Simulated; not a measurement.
# LaNi2P2: properties at the relaxed cell

Aim: for LaNi2P2, relax it again with other functionals.

Program: an electronic-structure code. Level of theory: DFT PBE, scalar-relativistic, plane waves, PAW. These are calculated values, not measurements.

2 further runs of the same task are left out: 2 set aside as unsound or not needed.

**1. The structure to begin with**

It takes space group I4/mmm (No. 139, tetragonal). Conventional cell: a = 4.009 Å, b = 4.009 Å, c = 9.676 Å, α = 90.00°, β = 90.00°, γ = 90.00°. La (site symmetry 4/mmm) has 10 P at 3.11 to 3.56 Å and 8 Ni at 3.14 Å as nearest neighbours. Ni (site symmetry -4m2) has 4 P at 2.31 Å as nearest neighbours. P (site symmetry 4mm) has 4 Ni at 2.31 Å and 1 P at 2.55 Å and 4 La at 3.11 Å as nearest neighbours.

Structure file:

```
La Ni P
1.0
    -2.00463    2.00463    4.83797
     2.00463   -2.00463    4.83797
     2.00463    2.00463   -4.83797
La Ni P
1 2 2
Direct
  0.00000 0.00000 0.00000
  0.75000 0.25000 0.50000
  0.25000 0.75000 0.50000
  0.36833 0.36833 0.00000
  0.63167 0.63167 0.00000
```

It is the result of an earlier relaxation at this level (volume 15.55 Å³/atom; gap on the mesh: none (metal)).

**2. The cell under PBEsol**

Input file input.yaml:

```yaml
crystal:
  lattice:
    - [-2.004633676, 2.004633676, 4.8379739922]
    - [2.004633676, -2.004633676, 4.8379739922]
    - [2.004633676, 2.004633676, -4.8379739922]
  atoms:
    - { symbol: La, position: [0.0, 0.0, 0.0] }
    - { symbol: Ni, position: [0.75, 0.25, 0.5] }
    - { symbol: Ni, position: [0.25, 0.75, 0.5] }
    - { symbol: P, position: [0.3683264324, 0.3683264324, 0.0] }
    - { symbol: P, position: [0.6316735676, 0.6316735676, 0.0] }
basis:
  ecutwfc: 420
kpoints:
  mp_grid: { grid: [12, 12, 12] }
hamiltonian:
  xc: pbesol
scf:
  occupations: { method: gaussian, width: 0.1 }
output:
  forces: true
  stress: true
  eigenvalues: true
relax:
  adjacent_minimum: "off"
  f_tol: 0.005
  max_steps: 50
  cell: { stress_tol: 0.05 }
```

The run is started by

```console
$ dft run input.yaml --threads 2 --pin off --max-ram 5120MiB --backend cpu --events-out ev --progress --plain --runs-dir out
```

**3. The cell under PBE+D3(BJ)**

Changes to input.yaml since step 2:

```diff
@@ -16,3 +16,4 @@
 hamiltonian:
-  xc: pbesol
+  xc: pbe
+  dispersion: d3bj
 scf:
```

**4. Relaxing with LDA**

Changes to input.yaml since step 3:

```diff
@@ -16,4 +16,3 @@
 hamiltonian:
-  xc: pbe
-  dispersion: d3bj
+  xc: lda
 scf:
```

**5. Relaxing with r2SCAN**

Changes to input.yaml since step 4:

```diff
@@ -12,3 +12,3 @@
 basis:
-  ecutwfc: 420
+  ecutwfc: 500
 kpoints:
@@ -16,3 +16,3 @@
 hamiltonian:
-  xc: lda
+  xc: r2scan
 scf:
```

(Steps that only read results are left out.)

What does the calculation give?

As calculated:

The volumes rise in the order LDA, PBE+D3(BJ), PBEsol, r2SCAN, PBE, over 6.5 %. r2SCAN comes nearest to the reported cell (+0.0 %). The runs treat La without spin-orbit coupling. The final runs have no spin polarisation, so no magnetic state was tried and one may lie lower.

Wall time of the runs with 5 atoms in the input, where recorded: PBE cell relaxation, 84 s; PBEsol cell relaxation, 3.5 min; LDA cell relaxation, 3.8 min; PBE+D3(BJ) cell relaxation, 4.2 min; r2SCAN cell relaxation, 8.1 min. They ran on 2 threads of AMD EPYC (Zen 3). The times give a sense of scale, and aren't a controlled comparison. The hosts were shared with other jobs. The program was a development build.
